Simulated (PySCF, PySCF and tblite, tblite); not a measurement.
# C₈H₈N₂: a path driven as rotation about a bond, and NMR exchange

Aim: the barrier and rate of rotation about a bond in C₈H₈N₂ (`Nc1cccn2cccc12`), and what it does to NMR lines.

Programs: PySCF 2.14.0 with density-fitted response routines of our own, and tblite 0.8.0. All values are computed, except where a source is named. Atoms count from 0 throughout.

### 1 The molecule as given

18 atoms, charge 0, multiplicity 1; geometry from: force field or distance geometry start.

Bonds of the start (Å): C1–C2 1.35, C1–C9 1.44, C2–C3 1.44, C2–H12 1.10, C3–C4 1.35, C3–H13 1.09, C4–H14 1.07, C4–N5 1.39, C6–C7 1.38, C6–H15 1.09, C7–C8 1.42, C7–H16 1.08, C8–C9 1.39, C8–H17 1.08, N0–C1 1.37, N0–H10 1.01, N0–H11 1.03, N5–C6 1.38, N5–C9 1.39.

### 2 GFN2-xTB relaxation, start minimum

The job: settings as JSON, then the geometry in Å.

```
{"job": {"xc": "GFN2-xTB", "basis": "xTB", "kind": "relax"}, "charge": 0, "multiplicity": 1}
N     -2.171200     2.298700    -1.452400
C     -1.893100     1.458000    -0.411400
C     -2.840000     0.749700     0.247100
C     -2.568100    -0.121500     1.355400
C     -1.300100    -0.257400     1.788800
N     -0.300200     0.453200     1.125600
C      1.055000     0.461100     1.396400
C      1.688900     1.292200     0.501900
C      0.689600     1.812000    -0.355100
C     -0.537300     1.299900     0.054500
H     -1.526100     3.073200    -1.507600
H     -3.147100     2.617500    -1.449100
H     -3.892900     0.827600    -0.053600
H     -3.380800    -0.663200     1.831900
H     -1.010100    -0.882300     2.609100
H      1.451100    -0.135200     2.222400
H      2.746800     1.489500     0.458300
H      0.837000     2.488000    -1.184700
```

Started as:

```console
OMP_NUM_THREADS=1 python ens_run.py task.json out
```

The driver reads the study from task.json and runs its stages one after another.

The log of the run:

```text
step      E/eV     max force
  0    -735.92948    1.845
  1    -736.02192    0.642
  2    -736.04135    0.457
  3    -736.06037    0.249
  4    -736.06610    0.186
  5    -736.06980    0.142
  6    -736.07195    0.153
  7    -736.07388    0.135
  8    -736.07538    0.095
  9    -736.07636    0.090
 10    -736.07711    0.101
 11    -736.07796    0.106
 12    -736.07905    0.089
 13    -736.08022    0.084
 14    -736.08118    0.065
 15    -736.08192    0.078
 16    -736.08264    0.070
 17    -736.08339    0.071
 18    -736.08397    0.045
 19    -736.08436    0.046
 20    -736.08468    0.045
 21    -736.08500    0.043
 22    -736.08527    0.040
 23    -736.08547    0.036
 24    -736.08564    0.037
 25    -736.08582    0.034
 26    -736.08603    0.037
 27    -736.08623    0.037
 28    -736.08641    0.036
 29    -736.08658    0.035
 30    -736.08674    0.037
 31    -736.08690    0.033
 32    -736.08703    0.026
 33    -736.08713    0.024
 34    -736.08721    0.027
 35    -736.08729    0.024
 36    -736.08736    0.020
 37    -736.08742    0.015
 38    -736.08746    0.014
 39    -736.08749    0.010
 40    -736.08751    0.009
 41    -736.08752    0.008
 42    -736.08753    0.010
 43    -736.08755    0.010
 44    -736.08756    0.007
 45    -736.08756    0.004
 46    -736.08757    0.003
```

The energy fell by 0.158 eV, and the atoms moved 0.07 Å (root mean square).

### 3 Relaxed scan, rotation

The job: settings as JSON, then the geometry in Å.

```
{"job": {"xc": "GFN2-xTB", "basis": "xTB", "coordinate": [["t", [2, 1, 0, 10], 0.25], ["t", [2, 1, 0, 11], 0.25], ["t", [9, 1, 0, 10], 0.25], ["t", [9, 1, 0, 11], 0.25]], "kind": "drive"}, "charge": 0, "multiplicity": 1}
N     -2.149414     2.283072    -1.428512
C     -1.894493     1.473484    -0.343188
C     -2.886356     0.767844     0.296643
C     -2.566166    -0.106836     1.354688
C     -1.281165    -0.262341     1.762963
N     -0.288750     0.435082     1.139316
C      1.041227     0.436225     1.384303
C      1.649300     1.301974     0.501324
C      0.658681     1.851281    -0.313625
C     -0.553365     1.303823     0.090451
H     -1.451887     2.977192    -1.638179
H     -3.101828     2.591527    -1.537054
H     -3.914156     0.879426    -0.012594
H     -3.353930    -0.654067     1.846798
H     -0.983288    -0.914563     2.568546
H      1.467616    -0.169072     2.159908
H      2.700390     1.511341     0.453719
H      0.809002     2.555720    -1.107990
```

The log of the run:

```text
point  coordinate     E/eV
  0     13.500     -736.06281
  1     28.300     -736.00055
  2     43.200     -735.91846
  3     58.300     -735.83809
  4     73.600     -735.77901
  5     88.900     -735.75539
  6    104.300     -735.77359
  7    119.500     -735.82793
  8    134.700     -735.90618
  9    149.600     -735.98963
 10    164.400     -736.05633
 11    179.000     -736.08662
```

The highest point is number 5, 7.1 kcal/mol above the first.

### 4 Nudged elastic band, leg 1

Changed since step 3:

```diff
@@ -1,2 +1,2 @@
-{"job": {"xc": "GFN2-xTB", "basis": "xTB", "coordinate": [["t", [2, 1, 0, 10], 0.25], ["t", [2, 1, 0, 11], 0.25], ["t", [9, 1, 0, 10], 0.25], ["t", [9, 1, 0, 11], 0.25]], "kind": "drive"}, "charge": 0, "multiplicity": 1}
+{"job": {"xc": "GFN2-xTB", "basis": "xTB", "kind": "neb"}, "charge": 0, "multiplicity": 1}
 N     -2.149414     2.283072    -1.428512
```

The log of the run:

```text
image   E - E0 / eV
  0       0.0000
  1       0.1013
  2       0.2637
  3       0.3325
  4       0.2462
  5       0.0821
  6      -0.0000
```

The highest point is number 3, 7.7 kcal/mol above the first.

### 5 Saddle search, leg 1

The job: settings as JSON, then the geometry in Å.

```
{"job": {"xc": "GFN2-xTB", "basis": "xTB", "kind": "saddle"}, "charge": 0, "multiplicity": 1}
N     -1.427889     1.346191    -1.753936
C     -1.064449     0.442665    -0.712025
C     -2.024136    -0.325173    -0.114069
C     -1.675259    -1.210529     0.932004
C     -0.389675    -1.305739     1.352713
N      0.578543    -0.560427     0.754886
C      1.908669    -0.521566     0.994357
C      2.483498     0.376645     0.123707
C      1.472200     0.915489    -0.674980
C      0.280159     0.323637    -0.279122
H     -0.936436     1.103063    -2.609761
H     -1.135176     2.287981    -1.507596
H     -3.046849    -0.238524    -0.439986
H     -2.436247    -1.808101     1.407320
H     -0.070414    -1.952900     2.155661
H      2.358863    -1.129687     1.754586
H      3.528792     0.611623     0.067424
H      1.595805     1.645353    -1.451184
```

The log of the run:

```text
step      E/eV     max force
  0    -735.75510   0.0593
  1    -735.75613   0.0102
  2    -735.75613   0.0010
lowest wavenumbers (cm-1): -302.6 156.3 195.6 252.7 261.2 462.0
```

Point group Cs; 1 imaginary mode, 303i cm⁻¹, carried by H11, H10. Steps downhill from it reached both ends.

### 6 Saddle search, other pyramid

The job: settings as JSON, then the geometry in Å.

```
{"job": {"xc": "GFN2-xTB", "basis": "xTB", "kind": "saddle"}, "charge": 0, "multiplicity": 1}
N     -1.424108     1.334702    -1.765160
C     -1.063891     0.441111    -0.713270
C     -2.025928    -0.312838    -0.102827
C     -1.677250    -1.201073     0.940666
C     -0.387502    -1.314371     1.346323
N      0.580608    -0.570160     0.747834
C      1.910791    -0.525861     0.990806
C      2.483227     0.382050     0.127505
C      1.471732     0.915351    -0.674653
C      0.281648     0.317049    -0.283701
H     -2.109045     2.006040    -1.428320
H     -1.869269     0.818499    -2.519269
H     -3.050563    -0.224955    -0.422729
H     -2.442480    -1.792078     1.416746
H     -0.068437    -1.976391     2.137049
H      2.362132    -1.133017     1.750740
H      3.525546     0.632089     0.083420
H      1.591218     1.649289    -1.447658
```

The log of the run:

```text
step      E/eV     max force
  0    -735.66535   0.4306
  1    -735.69779   0.0591
  2    -735.69801   0.0054
  3    -735.69801   0.0014
lowest wavenumbers (cm-1): -364.8 157.5 195.4 250.6 259.5 462.6
```

Point group Cs; 1 imaginary mode, 365i cm⁻¹, carried by H10, H11. Steps downhill from it reached both ends.

### 7 Shieldings, start: PBE0/pcSseg-1

The job: settings as JSON, then the geometry in Å.

```
{"job": {"kind": "nmr", "xc": "PBE0", "basis": "pcSseg-1", "pop": false}, "charge": 0, "multiplicity": 1}
N     -2.149414     2.283072    -1.428512
C     -1.894493     1.473484    -0.343188
C     -2.886356     0.767844     0.296643
C     -2.566166    -0.106836     1.354688
C     -1.281165    -0.262341     1.762963
N     -0.288750     0.435082     1.139316
C      1.041227     0.436225     1.384303
C      1.649300     1.301974     0.501324
C      0.658681     1.851281    -0.313625
C     -0.553365     1.303823     0.090451
H     -1.451887     2.977192    -1.638179
H     -3.101828     2.591527    -1.537054
H     -3.914156     0.879426    -0.012594
H     -3.353930    -0.654067     1.846798
H     -0.983288    -0.914563     2.568546
H      1.467616    -0.169072     2.159908
H      2.700390     1.511341     0.453719
H      0.809002     2.555720    -1.107990
```

The log of the run:

```text
coarse grid: 15776 points
cycle   1  E = -418.4961812876  dE =  2.246e+00  |g| = 5.175e-01  |ddm| = 4.324e+00
cycle   2  E = -418.4538664973  dE =  4.231e-02  |g| = 6.875e-01  |ddm| = 1.149e+00
cycle   3  E = -418.5607092916  dE = -1.068e-01  |g| = 1.460e-01  |ddm| = 6.499e-01
cycle   4  E = -418.5657974082  dE = -5.088e-03  |g| = 3.950e-02  |ddm| = 1.814e-01
cycle   5  E = -418.5661145600  dE = -3.172e-04  |g| = 1.759e-02  |ddm| = 4.884e-02
cycle   6  E = -418.5661902910  dE = -7.573e-05  |g| = 3.983e-03  |ddm| = 2.131e-02
cycle   7  E = -418.5661941140  dE = -3.823e-06  |g| = 1.236e-03  |ddm| = 5.174e-03
final grid: 154624 points
cycle   8  E = -418.6206443917  dE = -4.266e-05  |g| = 8.916e-03  |ddm| = 4.973e-02
cycle   9  E = -418.6206382110  dE =  6.181e-06  |g| = 1.055e-02  |ddm| = 1.962e-02
cycle  10  E = -418.6206635720  dE = -2.536e-05  |g| = 1.653e-03  |ddm| = 1.056e-02
cycle  11  E = -418.6206642174  dE = -6.453e-07  |g| = 3.142e-04  |ddm| = 1.642e-03
cycle  12  E = -418.6206642385  dE = -2.110e-08  |g| = 1.324e-04  |ddm| = 3.690e-04
cycle  13  E = -418.6206642423  dE = -3.781e-09  |g| = 2.604e-05  |ddm| = 1.303e-04
cycle  14  E = -418.6206642424  dE = -9.209e-11  |g| = 1.758e-05  |ddm| = 3.898e-05
converged SCF energy = -418.6206642424

GIAO shielding tensors (ppm)
atom      isotropic    diamagn.    paramagn.     s11        s22        s33       span
  0 N      195.338     315.157    -119.819    161.919    180.491    243.604     81.685
  1 C       42.985     251.057    -208.073    -47.648     27.029    149.573    197.221
  2 C       87.975     250.918    -162.944     11.338     85.874    166.712    155.374
  3 C       68.447     256.117    -187.670    -36.908     68.439    173.809    210.716
  4 C       69.056     248.555    -179.499    -12.718     77.473    142.414    155.132
  5 N       46.153     333.857    -287.705    -37.172    -18.514    194.144    231.317
  6 C       72.006     250.399    -178.394      8.523     76.912    130.581    122.058
  7 C       68.568     255.817    -187.249    -15.892     54.595    167.000    182.892
  8 C       87.488     255.228    -167.740     16.919     75.504    170.041    153.122
  9 C       58.131     251.641    -193.511    -13.481     49.793    138.080    151.560
 10 H       27.841      32.404      -4.563     19.215     28.375     35.932     16.717
 11 H       28.060      28.523      -0.463     20.598     26.963     36.620     16.022
 12 H       25.710      30.266      -4.556     21.279     26.824     29.025      7.746
 13 H       25.016      29.220      -4.204     21.362     26.594     27.091      5.729
 14 H       24.167      30.620      -6.453     18.604     26.080     27.816      9.212
 15 H       24.438      31.966      -7.528     19.661     26.798     26.857      7.196
 16 H       24.724      31.656      -6.932     21.424     25.730     27.019      5.595
 17 H       25.228      34.681      -9.453     20.623     27.011     28.050      7.426
```

Run time: 54 s. Hardware: 1 thread of Arm Neoverse N1, shared host; peak memory 0.96 GiB.

This run: HOMO -5.11 eV, LUMO -0.17 eV; dipole 1.40 D.

[end of part 1 of 2]
